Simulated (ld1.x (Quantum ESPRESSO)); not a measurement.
# Francium: generating and testing a TM potential

Aim: build the potential from the settings below, then test how well it stands in for the atom: other configurations, scattering, ghost states and the plane-wave cutoff that it needs.

Program: ld1.x (Quantum ESPRESSO) 7.5. Reference atom: PBEsol, scalar-relativistic, spherical and spin-unpolarised. All values are calculated.

15 further runs of the same task are left out: 5 that didn't finish, 10 set aside as unsound or not needed.

### Step 1. The atom and the settings

The settings as typed:

| Quantity | Value |
| --- | --- |
| element | francium (Fr, Z = 87) |
| type | norm-conserving Troullier–Martins (Kleinman–Bylander form) |
| frozen core | [Rn] |
| valence charge | 1 |
| reference configuration | 7s1 7p0 |
| partial waves | 7p (bound, empty): rc 4.15 bohr; 6d channel at 0.25 Ry: rc 3.20 bohr; 7s (bound): rc 4.20 bohr |
| local potential | the s channel |
| core correction | a·sin(br)/r model core, default radius (core density twice the valence density) |

The outer shells as boxes (Hund's rule for the drawing; the calculation is spin-unpolarised):

```
[Rn] core
7s [↑ ]
7p [  ][  ][  ]
```

The nodes and maxima of the atom's own shells, from an earlier all-electron run, set the scale for the radii.

All-electron outer shells of the reference configuration (PBEsol, scalar-relativistic, ld1.x):

```csv
shell,level (eV),outermost node (bohr),outermost maximum (bohr)
6p,-12.24,1.01,1.93
7s,-2.17,2.12,4.58
7p,-0.58,2.81,6.92
6d,-0.21,1.29,4.75
```

### Step 2. The generation run

Input file Fr.in:

```
 &input
   title='Fr', zed=87., rel=1, dft='PBESOL', iswitch=3,
   config='[Rn] 6d-2 7s1 7p0',
   nld=3, rlderiv=4.55, eminld=-2.0, emaxld=5.0, deld=0.02
 /
 &inputp
   pseudotype=2, tm=.true., lloc=0,
   nlcc=.true.,
   file_pseudopw='Fr.UPF', file_wfcaegen='ae.wfc', file_wfcncgen='nc.wfc', file_beta='beta', file_chi='chi'
 /
3
7P  2  1   0.00   0.00  4.15  4.15  0.0
6D  3  2  -2.00   0.25  3.20  3.20  0.0
7S  1  0   1.00   0.00  4.20  4.20  0.0
 &test
   configts(1)='7s1 7p0'
 /
```

Launch:

```
ld1.x < Fr.in > Fr.out
```

The output, Fr.out (without the banner and most projector matrices):

```text
     Program LD1 v.7.5
     --------------------------- All-electron run ----------------------------

     Fr
     scalar relativistic calculation

     atomic number is 87.00
     dft =PBESOL   lsd =0 sic =0 latt =0  beta=0.20 tr2=1.0E-14
     Exchange-correlation= PBESOL
                           (   1   4  10   8   0   0   0)
     mesh =1287 r(mesh) = 100.39294 a.u. xmin = -7.00 dx = 0.01250
     1 Ry =  13.60569312 eV, c = 137.03599908

     n l     nl                  e(Ry)          e(Ha)          e(eV)
     1 0     1S 1( 2.00)     -7451.7840     -3725.8920   -101386.6864
     2 0     2S 1( 2.00)     -1363.2261      -681.6130    -18547.6355
     2 1     2P 1( 6.00)     -1151.9427      -575.9714    -15672.9794
     3 0     3S 1( 2.00)      -336.2541      -168.1271     -4574.9704
     3 1     3P 1( 6.00)      -276.7403      -138.3701     -3765.2434
     4 0     4S 1( 2.00)       -81.3250       -40.6625     -1106.4828
     4 1     4P 1( 6.00)       -61.8541       -30.9270      -841.5672
     3 2     3D 1(10.00)      -220.7586      -110.3793     -3003.5732
     5 0     5S 1( 2.00)       -16.3012        -8.1506      -221.7893
     5 1     5P 1( 6.00)       -10.5473        -5.2736      -143.5033
     4 2     4D 1(10.00)       -40.8050       -20.4025      -555.1806
     6 0     6S 1( 2.00)        -2.0971        -1.0486       -28.5326
     5 2     5D 1(10.00)        -4.2346        -2.1173       -57.6147
     4 3     4F 1(14.00)       -17.9501        -8.9751      -244.2237
     6 1     6P 1( 6.00)        -0.8999        -0.4500       -12.2441
     7 0     7S 1( 1.00)        -0.1595        -0.0797        -2.1695
     7 1     7P 1( 0.00)        -0.0427        -0.0213        -0.5806

     final scf error:  6.4E-15 reached in  26 iterations

     Etot =  -48504.842411 Ry,  -24252.421205 Ha, -659942.000817 eV

     Ekin =   55887.821565 Ry,   27943.910782 Ha,  760392.549519 eV
     Encl = -121898.594603 Ry,  -60949.297302 Ha,-1658514.870294 eV
     Eh   =   18349.376926 Ry,    9174.688463 Ha,  249655.991458 eV
     Exc  =    -843.446298 Ry,    -421.723149 Ha,  -11475.671500 eV

     normalization and overlap integrals

     s(1S/1S) =  1.000000  <r> =   0.0148  <r2> =    0.0003  r(max) =   0.0090
     s(2S/2S) =  1.000000  <r> =   0.0622  <r2> =    0.0046  r(max) =   0.0528
     s(2P/2P) =  1.000000  <r> =   0.0572  <r2> =    0.0040  r(max) =   0.0443
     s(3S/3S) =  1.000000  <r> =   0.1605  <r2> =    0.0295  r(max) =   0.1491
     s(3P/3P) =  1.000000  <r> =   0.1635  <r2> =    0.0310  r(max) =   0.1491
     s(4S/4S) =  1.000000  <r> =   0.3502  <r2> =    0.1383  r(max) =   0.3317
     s(4P/4P) =  1.000000  <r> =   0.3752  <r2> =    0.1598  r(max) =   0.3531
     s(3D/3D) =  1.000000  <r> =   0.1484  <r2> =    0.0258  r(max) =   0.1220
     s(5S/5S) =  1.000000  <r> =   0.7495  <r2> =    0.6281  r(max) =   0.7023
     s(5P/5P) =  1.000000  <r> =   0.8475  <r2> =    0.8071  r(max) =   0.7859
     s(4D/4D) =  1.000000  <r> =   0.3915  <r2> =    0.1765  r(max) =   0.3576
     s(6S/6S) =  1.000000  <r> =   1.7607  <r2> =    3.4774  r(max) =   1.5826
     s(5D/5D) =  1.000000  <r> =   1.0345  <r2> =    1.2223  r(max) =   0.9018
     s(4F/4F) =  1.000000  <r> =   0.3972  <r2> =    0.1864  r(max) =   0.3156
     s(6P/6P) =  1.000000  <r> =   2.2575  <r2> =    5.7904  r(max) =   1.9330
     s(7S/7S) =  1.000000  <r> =   5.4863  <r2> =   34.3254  r(max) =   4.5795
     s(7P/7P) =  1.000000  <r> =   8.4940  <r2> =   83.0219  r(max) =   6.9178

     ------------------------ End of All-electron run ------------------------

     --------------------- Generating NC pseudopotential ---------------------

      Generating local pot.: lloc=0, matching radius rcloc =   4.2000

      Computing core charge for nlcc:

       r > 3.89 : true rho core
       r < 3.89 : rho core = a sin(br)/r    a=   0.28  b=   0.71

      Integrated core pseudo-charge :   1.90

      Wfc   7P  rcut= 4.196  Using Troullier-Martins method

      Wfc   6D  rcut= 3.187  Using Troullier-Martins method

     ------------------- End of pseudopotential generation -------------------

     [... the all-electron block is printed once more ...]


     Computing logarithmic derivative in   4.55107
     Computing logarithmic derivative in   4.55107
     Computing the partial wave expansion
       no projector for channel:   0
     R is outside the sphere for l=    1 j= 0.00
     R is outside the sphere for l=    2 j= 0.00

     ---------------------- Testing the pseudopotential ----------------------

     Fr
     scalar relativistic calculation

     atomic number is 87.00   valence charge is  1.00
     dft =PBESOL   lsd =0 sic =0 latt =0  beta=0.20 tr2=1.0E-14
     mesh =1287 r(mesh) = 100.39294 xmin = -7.00 dx = 0.01250

     n l     nl             e AE (Ry)        e PS (Ry)    De AE-PS (Ry)
     1 0     7S   1( 1.00)       -0.15946       -0.15946        0.00000
     2 1     7P   1( 0.00)       -0.04267       -0.04267       -0.00000

     eps = 6.2E-15  iter =  7

     Etot =  -48504.842411 Ry,  -24252.421205 Ha, -659942.000817 eV
     Etotps =    -0.952382 Ry,      -0.476191 Ha,     -12.957815 eV

     Ekin =       0.092195 Ry,       0.046097 Ha,       1.254376 eV
     Encl =      -0.328569 Ry,      -0.164285 Ha,      -4.470411 eV
     Ehrt =       0.164237 Ry,       0.082118 Ha,       2.234558 eV
     Ecxc =      -0.880245 Ry,      -0.440122 Ha,     -11.976338 eV
     (Ecc =      -0.657956 Ry,      -0.328978 Ha,      -8.951943 eV)

     ---------------------- End of pseudopotential test ----------------------
```

Wall time 0.96 s (1 thread of Neoverse-V1, shared host). (Generation and the later configuration tests together.)

All-electron and pseudo partial waves u(r) = r·R(r), from the program's wave files:

```csv
r (bohr),7p AE,7p PS
0.210,-0.0224,0.0062
0.420,-0.0037,0.0231
0.630,0.0798,0.0467
0.840,0.0529,0.0712
1.050,-0.0212,0.0911
1.260,-0.0881,0.1029
1.470,-0.1295,0.1059
1.680,-0.1447,0.1022
1.890,-0.1389,0.0948
2.100,-0.1184,0.0869
2.310,-0.0882,0.0809
2.520,-0.0524,0.0781
2.730,-0.0140,0.0794
2.940,0.0250,0.0857
3.150,0.0632,0.0977
3.360,0.0999,0.1158
3.570,0.1345,0.1398
3.780,0.1667,0.1677
3.990,0.1965,0.1965
4.200,0.2238,0.2238
4.410,0.2488,0.2488
4.620,0.2713,0.2713
4.830,0.2915,0.2915
5.040,0.3095,0.3095
5.250,0.3253,0.3253
5.460,0.3389,0.3389
```

### Step 3. Transferability test

Input file Fr.test.in:

```
 &input
   title='Fr', zed=87., rel=1, dft='PBESOL', iswitch=2,
   config='[Rn] 6d-2 7s1 7p0'
 /
 &test
   file_pseudo='Fr.UPF', nconf=3,
   configts(1)='7s1 7p0',
   configts(2)='7s0.5 7p0',
   configts(3)='7s0 7p1'
 /
```

Launch:

```
ld1.x < Fr.test.in > Fr.test.out
```

Fr.test.out, the pseudopotential blocks (excerpt; [...] marks lines left out):

```text
     ---------------------- Testing the pseudopotential ----------------------

     Fr
     scalar relativistic calculation

     atomic number is 87.00   valence charge is  1.00
     dft =PBESOL   lsd =0 sic =0 latt =0  beta=0.20 tr2=1.0E-14
     mesh =1287 r(mesh) = 100.39294 xmin = -7.00 dx = 0.01250

     n l     nl             e AE (Ry)        e PS (Ry)    De AE-PS (Ry)
     1 0     7S   1( 1.00)       -0.15946       -0.15946        0.00000
     2 1     7P   1( 0.00)       -0.04267       -0.04267       -0.00000

     eps = 6.0E-15  iter =  7

     Etot =  -48504.842411 Ry,  -24252.421205 Ha, -659942.000822 eV
     Etotps =    -0.952382 Ry,      -0.476191 Ha,     -12.957815 eV

     Ekin =       0.092195 Ry,       0.046098 Ha,       1.254377 eV
     Encl =      -0.328569 Ry,      -0.164285 Ha,      -4.470411 eV
     Ehrt =       0.164237 Ry,       0.082118 Ha,       2.234558 eV
     Ecxc =      -0.880245 Ry,      -0.440122 Ha,     -11.976338 eV
     (Ecc =      -0.657956 Ry,      -0.328978 Ha,      -8.951943 eV)

     ---------------------- End of pseudopotential test ----------------------

     ---------------------- Testing the pseudopotential ----------------------

     Fr
     [...]
     n l     nl             e AE (Ry)        e PS (Ry)    De AE-PS (Ry)
     1 0     7S   1( 0.50)       -0.28960       -0.29171        0.00211
     2 1     7P   1( 0.00)       -0.14168       -0.14248        0.00080

     eps = 4.6E-15  iter =  6

     Etot =  -48504.730647 Ry,  -24252.365323 Ha, -659940.480193 eV
     Etotps =    -0.840207 Ry,      -0.420103 Ha,     -11.431598 eV
     dEtot_ae =       0.111764 Ry
     dEtot_ps =       0.112175 Ry,   Delta E=      -0.000411 Ry

     [...]
     ---------------------- End of pseudopotential test ----------------------

     ---------------------- Testing the pseudopotential ----------------------

     Fr
     [...]
     n l     nl             e AE (Ry)        e PS (Ry)    De AE-PS (Ry)
     1 0     7S   1( 0.00)       -0.21189       -0.21426        0.00237
     2 1     7P   1( 1.00)       -0.09239       -0.09249        0.00010

     eps = 5.9E-15  iter =  9

     Etot =  -48504.725356 Ry,  -24252.362678 Ha, -659940.408214 eV
     Etotps =    -0.834011 Ry,      -0.417006 Ha,     -11.347299 eV
     dEtot_ae =       0.117055 Ry
     dEtot_ps =       0.118371 Ry,   Delta E=      -0.001316 Ry

     [...]
     ---------------------- End of pseudopotential test ----------------------
```

Excitation and ionisation energies from 7s1 7p0, with the error of the potential.

| valence configuration | charge | ΔE all-electron (eV) | error AE − PS (meV) |
| --- | --- | --- | --- |
| 7s0.5 7p0 | +0.5 | 1.521 | -5.6 |
| 7s0 7p1 | 0 | 1.593 | -18 |

### Step 4. Does it scatter like the atom?

Taken from the files of the generation run. The phase is arctan(r·u′/u) with u = r·R, unwrapped, with energies in Ry. A pole is an energy at which the radial function vanishes at the test radius. The pseudo phase is shifted by a multiple of π to meet the all-electron one at the reference energy. Levels narrower than the energy grid can be missing from the poles. The last column is the largest difference on the grid between −1 and +1 Ry.

| channel | radius (bohr) | reference (Ry) | poles AE | poles PS | window around the reference with phases within 0.05 rad (Ry) | largest difference near zero (rad) |
| --- | --- | --- | --- | --- | --- | --- |
| s | 4.55 | -0.16 | 0.67, 3.85 | 0.59, 2.34, 4.69 | below 0.9 | 0.046 |
| p | 4.55 | -0.04 | -0.86, 1.45, 4.90 | 0.96, 4.91 | -0.6 to 0.2 | 0.355 |
| d | 4.55 | 0.25 | 0.43, 2.79 | 0.43, 3.34 | below 1.0 | 0.027 |

Phases (rad) along the scan:

```csv
E (Ry),p AE,p PS,d AE,d PS
-2.00,1.402,-1.719,1.414,1.414
-1.52,1.367,-1.741,1.390,1.390
-1.04,1.201,-1.775,1.349,1.350
-0.56,-1.803,-1.838,1.256,1.259
-0.08,-2.029,-2.029,0.553,0.580
0.40,-3.592,-3.948,-1.552,-1.550
0.88,-4.536,-4.679,-1.800,-1.775
1.36,-4.695,-4.835,-2.717,-2.239
1.84,-4.783,-5.024,-4.442,-4.198
2.32,-4.893,-5.938,-4.635,-4.553
2.80,-5.303,-7.452,-4.713,-4.652
3.28,-7.421,-7.683,-4.775,-4.706
3.76,-7.714,-7.765,-4.860,-4.750
4.24,-7.795,-7.811,-5.146,-4.798
4.72,-7.840,-7.843,-7.343,-4.878
```

### Step 5. Cutoff and ghost test in a Bessel basis

A separate test, outside the generator: the pseudo-atom's Hamiltonian at the reference potential is diagonalised in spherical Bessel functions j_l(qr) that vanish at 20 bohr, with q² up to the cutoff.

All-electron valence levels (Ry): 7p -0.0427, 7s -0.1595. The lowest levels of each channel (Ry) by cutoff; the last column sums, over occupied levels, occupation times the distance from the level at 400 Ry. A positive value at high cutoff is not a bound level.

```csv
cutoff (Ry),p #1,p #2,d #1,s #1,f #1,Σ f·Δε (mRy)
6,-3.0690,-0.0390,-0.0127,-0.1593,0.0806,0.1
8,-3.3584,-0.0406,-0.0132,-0.1594,0.0806,0.1
10,-3.4591,-0.0411,-0.0132,-0.1594,0.0806,0.0
400,-3.6157,-0.0417,-0.0132,-0.1595,0.0806,0.0
```

The sum stays within 10 mRy from 6 Ry or less and within 1 mRy from 6 Ry or less. The sum leaves out empty levels, which can need more. Ghost test: ghost state, bound below the all-electron valence or empty levels of the same l: p at -49.2 eV.

### Step 6. What came out

| quantity | value |
| --- | --- |
| cutoffs for 10 and 1 mRy, occupied levels | 6 Ry or less and 6 Ry or less |
| bound ghosts | p at -49.19 eV |
| largest test error (AE − PS) | -18 meV, for 7s0 7p1 |
| largest phase difference near zero energy, channels read | 0.355 rad |

What this shows: It has a bound ghost (p), a state that the atom doesn't have, and that rules the file out. By total energies transferability is good: the largest error is 18 meV on 1.6 eV, for 7s0 7p1. Atomic tests can pass in spite of a ghost, since they solve only for the levels asked. The potential is soft on the atom at that tolerance: the looser tolerance needs 6 Ry or less. Of the channels read, p scatters worst near zero energy, by up to 0.36 rad.
